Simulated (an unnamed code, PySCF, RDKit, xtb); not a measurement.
# C4H10BFO: which of the isomers drawn lies lowest?, part 2 of 2

A sample of isomers of C4H10BFO is drawn. Aim: find which of them has the lowest free energy at 298.15 K, then its properties. The sample is small against all isomers, and the most stable one of this formula need not be in it.

xtb, the unnamed code and PySCF; isolated molecules. The steps go on from the part before.

## Step 11: c103b at CCSD(T)/def2-SVP

File input.yaml:

```yaml
basis:
  gaussian:
    orbitals: def2-SVP
crystal:
  periodic: [false, false, false]
  atoms:
    - {symbol: C, position_ang: [-2.285067, -1.162771, -0.763365]}
    - {symbol: C, position_ang: [0.942997, 0.322525, 0.846066]}
    - {symbol: C, position_ang: [1.520983, -1.029591, 1.281946]}
    - {symbol: C, position_ang: [1.944550, 1.139250, 0.004517]}
    - {symbol: B, position_ang: [-0.445687, 0.202785, 0.100385]}
    - {symbol: F, position_ang: [-1.063667, 1.323458, -0.345109]}
    - {symbol: O, position_ang: [-1.035679, -1.003745, -0.102833]}
    - {symbol: H, position_ang: [-2.711655, -0.193335, -1.092240]}
    - {symbol: H, position_ang: [-2.146240, -1.817247, -1.648285]}
    - {symbol: H, position_ang: [-2.999375, -1.658601, -0.074376]}
    - {symbol: H, position_ang: [0.722259, 0.923800, 1.761860]}
    - {symbol: H, position_ang: [0.811444, -1.594790, 1.918330]}
    - {symbol: H, position_ang: [1.745170, -1.668424, 0.402408]}
    - {symbol: H, position_ang: [2.465977, -0.902970, 1.851234]}
    - {symbol: H, position_ang: [2.888628, 1.316135, 0.561739]}
    - {symbol: H, position_ang: [2.213944, 0.601133, -0.929405]}
    - {symbol: H, position_ang: [1.532081, 2.126195, -0.285682]}
correlation:
  method: ccsd_t
  frozen_orbitals: {B: 1, H: 0, F: 1, C: 1, O: 1}
```

On the command line:

```
$ dft run input.yaml --threads 4 --pin off --max-ram 7830MiB --events-out events.jsonl --progress --plain --runs-dir runs
```

What it wrote, cut to the lines that bear on the results:

```text
Warning: RAYON_NUM_THREADS=4 ignored (pool sized by the plan → 4); use --threads N
Functional definition: HF
  name "HF"
[...]
1506 factors; integrals over basis functions are off by at most 1.0e-3 eV
[...]
mean field -9690.82611407 eV, -356.1312910142 hartree, gradient 1.4e-6 eV, S^2 0.000000; 0 other end points of the search recorded, 0 dependent functions left out
7 core orbitals not correlated: weight in the atoms' cores, before any rotation towards them, 1.000 or more for the frozen orbitals, at most 0.000 for the correlated occupied ones
reference -9690.82611407 eV, -356.1312910142 hartree; 21, 21 occupied and 120, 120 virtual orbitals, 1506 factors
second order -27.86564133 eV of doubles, -0.00000000 eV of singles
cycle   1  -28.89224456 eV  change    -1.0e0 eV  update   1.1e-1
[...]
cycle   9  -29.74444922 eV  change   -1.1e-5 eV  update   1.7e-5
perturbative correction -0.78864978 eV, -0.0289823449 hartree
Total energy: -9721.35921307 eV, -357.2533617063 hartree
```

It took 38 s on 4 threads of Arm Neoverse V1, shared host; peak memory 1.4 GiB.

## Step 12: The ranking

Energies in kcal/mol from c554a; G adds the thermal terms to the CCSD(T)/def2-SVP + MP2/def2-TZVPP - MP2/def2-SVP energy. The columns left of the relaxed level are at the tight-binding geometries.

| label | SMILES | spin | GFN2-xTB | HF/STO-3G | r2SCAN-D4/def2-SVP | PBE-D3(BJ)/def2-SVP | HF/def2-SVP | MP2/def2-SVP | CCSD(T)/def2-SVP + MP2/def2-TZVPP - MP2/def2-SVP | G | share at equilibrium | T1 |
| --- | --- | --- | --- | --- | --- | --- | --- | --- | --- | --- | --- | --- |
| c554a | CC(C)(C)B(O)F | singlet | 0.0 | 0.0 | 0.0 | 0.0 | 0.0 | 0.0 | 0.0 | 0.0 | 100.0 % | 0.011 |
| c103b | COB(F)C(C)C | singlet | 6.4 | -0.7 | 12.1 | 11.4 | 8.8 | 15.3 | 14.0 | 13.0 | < 0.1 % | 0.011 |
| c334d | C[O+]1CCC[B@H-]1F | singlet | 29.1 | 25.8 | 53.0 | 51.4 | 55.1 | 57.8 | 55.4 | 56.2 | < 0.1 % | 0.010 |

Lowest found: c554a, `CC(C)(C)B(O)F`, a singlet. Bond lengths: C1–C2 1.546 Å, C2–C3 1.537 Å, C2–C4 1.546 Å, C2–B5 1.585 Å, B5–F6 1.356 Å, B5–O7 1.361 Å, C1–H8 1.109 Å, C1–H9 1.112 Å, C1–H10 1.110 Å, C3–H11 1.109 Å, C3–H12 1.112 Å, C3–H13 1.109 Å, C4–H14 1.109 Å, C4–H15 1.110 Å, C4–H16 1.112 Å, O7–H17 0.976 Å. Some angles: C1–C2–C3 110.0°, C1–C2–C4 109.2°, C1–C2–B5 108.0°, C3–C2–C4 110.0°, C3–C2–B5 111.5°, C4–C2–B5 108.0°, C2–B5–F6 119.7°, C2–B5–O7 122.4°, F6–B5–O7 118.0°, C2–C1–H8 111.7°.

```xyz
17

C     1.0417    0.6398   -0.3917
C    -0.3299    0.0485    0.0070
C    -1.4382    1.0895   -0.2204
C    -0.2918   -0.3680    1.4953
B    -0.5706   -1.2557   -0.8604
F     0.3101   -2.2840   -0.7845
O    -1.6403   -1.3908   -1.6917
H     1.8620   -0.0918   -0.2455
H     1.2721    1.5344    0.2272
H     1.0566    0.9602   -1.4545
H    -2.4354    0.6901    0.0541
H    -1.2553    1.9977    0.3939
H    -1.4909    1.4038   -1.2823
H     0.4948   -1.1250    1.6894
H    -1.2624   -0.7925    1.8272
H    -0.0787    0.5137    2.1384
H    -1.6326   -2.2538   -2.1479
```

## Step 13: Density, orbitals and dipole (PBE0/def2-SVPD)

File input.yaml:

```yaml
crystal:
  periodic: [false, false, false]
  atoms:
    - symbol: C
      position_ang: [1.041691, 0.639761, -0.391730]
    - symbol: C
      position_ang: [-0.329864, 0.048458, 0.007031]
    - symbol: C
      position_ang: [-1.438162, 1.089457, -0.220353]
    - symbol: C
      position_ang: [-0.291822, -0.367975, 1.495256]
    - symbol: B
      position_ang: [-0.570623, -1.255701, -0.860395]
    - symbol: F
      position_ang: [0.310064, -2.284025, -0.784497]
    - symbol: O
      position_ang: [-1.640259, -1.390817, -1.691727]
    - symbol: H
      position_ang: [1.862035, -0.091833, -0.245512]
    - symbol: H
      position_ang: [1.272068, 1.534351, 0.227223]
    - symbol: H
      position_ang: [1.056600, 0.960217, -1.454509]
    - symbol: H
      position_ang: [-2.435446, 0.690138, 0.054143]
    - symbol: H
      position_ang: [-1.255313, 1.997728, 0.393898]
    - symbol: H
      position_ang: [-1.490945, 1.403782, -1.282322]
    - symbol: H
      position_ang: [0.494786, -1.125009, 1.689448]
    - symbol: H
      position_ang: [-1.262361, -0.792531, 1.827209]
    - symbol: H
      position_ang: [-0.078738, 0.513733, 2.138399]
    - symbol: H
      position_ang: [-1.632610, -2.253800, -2.147945]
basis:
  gaussian:
    orbitals: def2-SVPD
hamiltonian:
  xc: {name: PBE0}
output:
  forces: true
  orbitals: {seedname: orbitals}
```

On the command line:

```
$ dft run input.yaml --threads 4 --pin off --max-ram 7830MiB --events-out events.jsonl --progress --plain --runs-dir runs
```

What it wrote, cut to the lines that bear on the results:

```text
Warning: RAYON_NUM_THREADS=4 ignored (pool sized by the plan → 4); use --threads N
Functional definition: PBE0
  name "PBE0"
[...]
1845 factors; their error is unknown
[...]
mean field -9737.52892613 eV, -357.8475877011 hartree, gradient 3.0e-5 eV, S^2 0.000000; 0 other end points of the search recorded, 0 dependent functions left out
[...]
reference -9737.52896839 eV, -357.8475892540 hartree; 28, 28 occupied and 198, 198 virtual orbitals, 1845 factors
[...]
Atom 12 at    -1.490945     1.403782    -1.282322 Å, force     0.025647    -0.093389     0.305496 eV/Å
Atom 13 at     0.494786    -1.125009     1.689448 Å, force    -0.221155     0.222948    -0.063539 eV/Å
Atom 14 at    -1.262361    -0.792531     1.827209 Å, force     0.278138     0.127964    -0.097674 eV/Å
Atom 15 at    -0.078738     0.513733     2.138399 Å, force    -0.059770    -0.249259    -0.209947 eV/Å
Atom 16 at    -1.632610    -2.253800    -2.147945 Å, force    -0.069827     0.600434     0.272241 eV/Å
Dipole moment:    -0.057715    -0.052608    -0.069492 e Å
```

Wall time 6.3 s (4 threads of Arm Neoverse V1, shared host); peak memory 0.76 GiB.

## Step 14: Electronic excitations (TD-PBE0/def2-SVPD)

An in-house driver calls PySCF's response routines at TD-PBE0/def2-SVPD; it has no typed input.

What it wrote:

```text
coarse grid: 13808 points
cycle   1  E = -357.6833378634  dE =  4.407e-01  |g| = 7.389e-01  |ddm| = 9.395e+00
cycle   2  E = -357.5918389940  dE =  9.150e-02  |g| = 1.030e+00  |ddm| = 3.276e+00
cycle   3  E = -357.7920989429  dE = -2.003e-01  |g| = 8.830e-02  |ddm| = 1.375e+00
cycle   4  E = -357.7934700257  dE = -1.371e-03  |g| = 3.886e-02  |ddm| = 2.258e-01
cycle   5  E = -357.7937535938  dE = -2.836e-04  |g| = 8.173e-03  |ddm| = 1.018e-01
cycle   6  E = -357.7937648301  dE = -1.124e-05  |g| = 2.763e-03  |ddm| = 2.447e-02
cycle   7  E = -357.7937663338  dE = -1.504e-06  |g| = 5.384e-04  |ddm| = 6.934e-03
final grid: 132576 points
cycle   8  E = -357.8476263800  dE = -5.227e-05  |g| = 9.224e-03  |ddm| = 2.137e-01
cycle   9  E = -357.8476106092  dE =  1.577e-05  |g| = 1.248e-02  |ddm| = 7.269e-02
cycle  10  E = -357.8476475937  dE = -3.698e-05  |g| = 1.133e-03  |ddm| = 3.218e-02
cycle  11  E = -357.8476478394  dE = -2.457e-07  |g| = 2.918e-04  |ddm| = 1.911e-03
cycle  12  E = -357.8476478555  dE = -1.609e-08  |g| = 8.591e-05  |ddm| = 1.112e-03
cycle  13  E = -357.8476478569  dE = -1.421e-09  |g| = 3.074e-05  |ddm| = 2.693e-04
cycle  14  E = -357.8476478571  dE = -1.695e-10  |g| = 5.787e-06  |ddm| = 7.538e-05
converged SCF energy = -357.8476478571

Static polarisability (au): isotropic 68.520, principal 65.325 68.015 72.220

Singlet excitations
state   eV       nm        f      main configurations
  1   7.5405    164.4   0.00918   H->L 0.98
  2   7.6579    161.9   0.02495   H->L+1 0.96
  3   8.4165    147.3   0.02110   H-1->L 0.96
  4   8.4240    147.2   0.04607   H-2->L 0.96
  5   8.4344    147.0   0.13962   H->L+2 0.97
  6   8.5595    144.8   0.00018   H-1->L+1 0.97
  7   8.6187    143.9   0.01872   H-2->L+1 0.97
  8   8.9676    138.3   0.00616   H-4->L 0.86

Triplet excitations (Tamm-Dancoff, eV): 6.8680 7.4094 8.2362
```

The roots found:

| excited state | energy (eV) | strength |
| --- | --- | --- |
| 1 | 7.540 | 0.0092 |
| 2 | 7.658 | 0.0249 |
| 3 | 8.416 | 0.0211 |
| 4 | 8.424 | 0.0461 |
| 5 | 8.434 | 0.1396 |
| 6 | 8.559 | 0.0002 |
| 7 | 8.619 | 0.0187 |
| 8 | 8.968 | 0.0062 |

## Step 15: NMR shieldings (GIAO PBE0/pcSseg-1)

An in-house driver calls PySCF's response routines at GIAO PBE0/pcSseg-1; it has no typed input.

What it wrote:

```text
coarse grid: 13808 points
cycle   1  E = -357.8821546474  dE =  4.972e-01  |g| = 7.808e-01  |ddm| = 3.350e+00
cycle   2  E = -357.7977131271  dE =  8.444e-02  |g| = 1.062e+00  |ddm| = 1.123e+00
cycle   3  E = -357.9962589788  dE = -1.985e-01  |g| = 8.799e-02  |ddm| = 6.393e-01
cycle   4  E = -357.9975859934  dE = -1.327e-03  |g| = 3.930e-02  |ddm| = 8.062e-02
cycle   5  E = -357.9978533057  dE = -2.673e-04  |g| = 8.114e-03  |ddm| = 2.627e-02
cycle   6  E = -357.9978636122  dE = -1.031e-05  |g| = 2.866e-03  |ddm| = 7.349e-03
cycle   7  E = -357.9978650735  dE = -1.461e-06  |g| = 6.210e-04  |ddm| = 2.171e-03
final grid: 132576 points
cycle   8  E = -358.0519111951  dE = -5.218e-05  |g| = 9.886e-03  |ddm| = 3.018e-02
cycle   9  E = -358.0518940782  dE =  1.712e-05  |g| = 1.337e-02  |ddm| = 1.773e-02
cycle  10  E = -358.0519343467  dE = -4.027e-05  |g| = 1.214e-03  |ddm| = 9.872e-03
cycle  11  E = -358.0519346124  dE = -2.656e-07  |g| = 2.856e-04  |ddm| = 8.418e-04
cycle  12  E = -358.0519346269  dE = -1.454e-08  |g| = 8.621e-05  |ddm| = 2.644e-04
cycle  13  E = -358.0519346282  dE = -1.306e-09  |g| = 3.042e-05  |ddm| = 8.355e-05
cycle  14  E = -358.0519346284  dE = -1.531e-10  |g| = 5.525e-06  |ddm| = 2.061e-05
converged SCF energy = -358.0519346284

GIAO shielding tensors (ppm)
atom      isotropic    diamagn.    paramagn.     s11        s22        s33       span
  0 C      155.414     248.661     -93.247    139.065    143.524    183.653     44.589
  1 C      164.223     247.883     -83.660    157.123    167.436    168.111     10.987
  2 C      155.469     246.826     -91.358    141.004    144.202    181.201     40.196
  3 C      155.423     248.065     -92.642    139.078    143.543    183.647     44.570
  4 B       68.285     197.048    -128.762     35.896     81.976     86.984     51.088
  5 F      265.730     471.842    -206.112    113.866    299.421    383.903    270.037
  6 O      200.025     385.557    -185.531     88.887    250.401    260.788    171.901
  7 H       29.809      31.108      -1.298     25.642     28.006     35.780     10.137
  8 H       30.278      31.007      -0.730     26.980     27.966     35.888      8.908
  9 H       30.099      30.826      -0.728     26.196     27.490     36.610     10.413
 10 H       29.794      29.965      -0.171     26.092     27.380     35.909      9.816
 11 H       30.448      30.241       0.207     26.878     28.370     36.095      9.217
 12 H       29.792      30.089      -0.297     26.087     27.385     35.904      9.817
 13 H       29.808      30.711      -0.903     25.641     28.006     35.777     10.136
 14 H       30.099      30.260      -0.161     26.198     27.487     36.612     10.414
 15 H       30.279      30.634      -0.356     26.979     27.968     35.889      8.910
 16 H       26.911      28.197      -1.286     21.260     22.387     37.085     15.825
```

Isotropic shieldings, averaged over atoms that the bond graph makes equivalent (absolute, not shifts):

| atoms | shielding (ppm) |
| --- | --- |
| C1, C3, C4 | 155.4 |
| C2 | 164.2 |
| B5 | 68.3 |
| F6 | 265.7 |
| O7 | 200.0 |
| H8, H9, H10, H11, H12, H13, H14, H15, H16 | 30.04 |
| H17 | 26.91 |

## Step 16: The cation at the same geometry (PBE0/def2-SVPD)

File input.yaml:

```yaml
crystal:
  periodic: [false, false, false]
  atoms:
    - {symbol: C, position_ang: [1.041691, 0.639761, -0.391730]}
    - {symbol: C, position_ang: [-0.329864, 0.048458, 0.007031]}
    - {symbol: C, position_ang: [-1.438162, 1.089457, -0.220353]}
    - {symbol: C, position_ang: [-0.291822, -0.367975, 1.495256]}
    - {symbol: B, position_ang: [-0.570623, -1.255701, -0.860395]}
    - {symbol: F, position_ang: [0.310064, -2.284025, -0.784497]}
    - {symbol: O, position_ang: [-1.640259, -1.390817, -1.691727]}
    - {symbol: H, position_ang: [1.862035, -0.091833, -0.245512]}
    - {symbol: H, position_ang: [1.272068, 1.534351, 0.227223]}
    - {symbol: H, position_ang: [1.056600, 0.960217, -1.454509]}
    - {symbol: H, position_ang: [-2.435446, 0.690138, 0.054143]}
    - {symbol: H, position_ang: [-1.255313, 1.997728, 0.393898]}
    - {symbol: H, position_ang: [-1.490945, 1.403782, -1.282322]}
    - {symbol: H, position_ang: [0.494786, -1.125009, 1.689448]}
    - {symbol: H, position_ang: [-1.262361, -0.792531, 1.827209]}
    - {symbol: H, position_ang: [-0.078738, 0.513733, 2.138399]}
    - {symbol: H, position_ang: [-1.632610, -2.253800, -2.147945]}
basis:
  gaussian:
    orbitals: def2-SVPD
total_charge: 1
magnetization:
  spin_polarized: true
  initial_magnetization: 1
hamiltonian:
  xc: {name: PBE0}
```

On the command line:

```
$ dft run input.yaml --threads 4 --pin off --max-ram 7830MiB --events-out events.jsonl --progress --plain --runs-dir runs
```

What it wrote, cut to the lines that bear on the results:

```text
Warning: RAYON_NUM_THREADS=4 ignored (pool sized by the plan → 4); use --threads N
Functional definition: PBE0
  name "PBE0"
[...]
1845 factors; their error is unknown
[...]
mean field -9727.08212694 eV, -357.4636749121 hartree, gradient 2.6e-5 eV, S^2 0.752853; 4 other end points of the search recorded, 0 dependent functions left out
reference -9727.08216689 eV, -357.4636763801 hartree; 28, 27 occupied and 198, 199 virtual orbitals, 1845 factors
Total energy: -9727.08216689 eV, -357.4636763801 hartree
```

Wall time 14 s (4 threads of Arm Neoverse V1, shared host); peak memory 0.92 GiB.

Difference from the parent: 10.45 eV.

## Step 17: The anion at the same geometry (PBE0/def2-SVPD)

Changes to input.yaml since step 16:

```diff
@@ -23,3 +23,3 @@
     orbitals: def2-SVPD
-total_charge: 1
+total_charge: -1
 magnetization:
@@ -29 +29,3 @@
   xc: {name: PBE0}
+scf:
+  lower_state_search: "off"
```

On the command line:

```
$ dft run input.yaml --threads 4 --pin off --max-ram 7830MiB --events-out events.jsonl --progress --plain --runs-dir runs
```

What it wrote, cut to the lines that bear on the results:

```text
Warning: RAYON_NUM_THREADS=4 ignored (pool sized by the plan → 4); use --threads N
Functional definition: PBE0
  name "PBE0"
[...]
1845 factors; their error is unknown
[...]
mean field -9736.46955820 eV, -357.8086566477 hartree, gradient 6.8e-6 eV, S^2 0.750141; 0 other end points of the search recorded, 0 dependent functions left out
reference -9736.46960338 eV, -357.8086583081 hartree; 29, 28 occupied and 197, 198 virtual orbitals, 1845 factors
Total energy: -9736.46960338 eV, -357.8086583081 hartree
Checks for a lower state left out: stability, starts, cluster_reference, orbital_swaps, neighbouring_geometries, increment
```

It took 6.3 s on 4 threads of Arm Neoverse V1, shared host; peak memory 0.84 GiB.

Parent less the species with the added electron: -1.06 eV. The extra electron isn't bound at this geometry, so the number measures the basis, not the molecule.

## Step 18: The triplet at the same geometry (PBE0/def2-SVPD)

Changes to input.yaml since step 17:

```diff
@@ -21,11 +21,4 @@
 basis:
-  gaussian:
-    orbitals: def2-SVPD
-total_charge: -1
-magnetization:
-  spin_polarized: true
-  initial_magnetization: 1
-hamiltonian:
-  xc: {name: PBE0}
-scf:
-  lower_state_search: "off"
+  gaussian: {orbitals: def2-SVPD}
+magnetization: {spin_polarized: true, initial_magnetization: 2}
+hamiltonian: {xc: {name: PBE0}}
```

On the command line:

```
$ dft run input.yaml --threads 4 --pin off --max-ram 7830MiB --events-out events.jsonl --progress --plain --runs-dir runs
```

What it wrote, cut to the lines that bear on the results:

```text
Warning: RAYON_NUM_THREADS=4 ignored (pool sized by the plan → 4); use --threads N
Functional definition: PBE0
  name "PBE0"
[...]
1845 factors; their error is unknown
[...]
mean field -9730.49461727 eV, -357.5890816186 hartree, gradient 3.0e-5 eV, S^2 2.005143; 5 other end points of the search recorded, 0 dependent functions left out
reference -9730.49466574 eV, -357.5890833997 hartree; 29, 27 occupied and 197, 199 virtual orbitals, 1845 factors
Total energy: -9730.49466574 eV, -357.5890833997 hartree
```

Wall time 16 s (4 threads of Arm Neoverse V1, shared host); peak memory 0.97 GiB.

It lies 7.03 eV above the singlet.

## Step 19: Results

The summary covers parts 1 to 2.

| quantity | value |
| --- | --- |
| lowest structure found | CC(C)(C)B(O)F, singlet |
| next finalist | COB(F)C(C)C, singlet, 13.0 kcal/mol higher in G |
| share at equilibrium, among the finalists | 100.0 % |
| funnel | 50 starts, 47 minima at GFN2-xTB, 9 screening runs, 3 relaxed, 3 ranked |
| dipole moment (PBE0/def2-SVPD) | 0.50 D |
| HOMO energy (PBE0/def2-SVPD) | -8.46 eV |
| LUMO energy (PBE0/def2-SVPD) | 0.08 eV |
| HOMO–LUMO gap (PBE0/def2-SVPD) | 8.54 eV |
| lowest excitation (TD-PBE0/def2-SVPD) | 7.54 eV (f = 0.009) |
| lowest triplet excitation, same level, Tamm-Dancoff | 6.87 eV |
| vertical ionisation energy | 10.45 eV |
| vertical electron affinity | -1.06 eV (unbound: the value depends on the basis) |
| vertical triplet less singlet | +7.03 eV |

In words: `CC(C)(C)B(O)F` comes out lowest. Among the finalists first place is clear (13.0 kcal/mol); structures outside the list aren't covered. GFN2-xTB, r2SCAN-D4/def2-SVP, PBE-D3(BJ)/def2-SVP, HF/def2-SVP and MP2/def2-SVP already put its bonding pattern lowest among the structures in one piece; HF/STO-3G favours the singlet COB(F)C(C)C. 2 minima inside the window were never screened. The search is not exhaustive (a finite list of starts, one conformer a finalist), so a lower isomer can't be ruled out. Only 14 drawn patterns were tried, so whole families of isomers are missing, and the result ranks this sample alone. The lowest isomer need not be the one that is made and kept in a bottle, which depends on barriers.
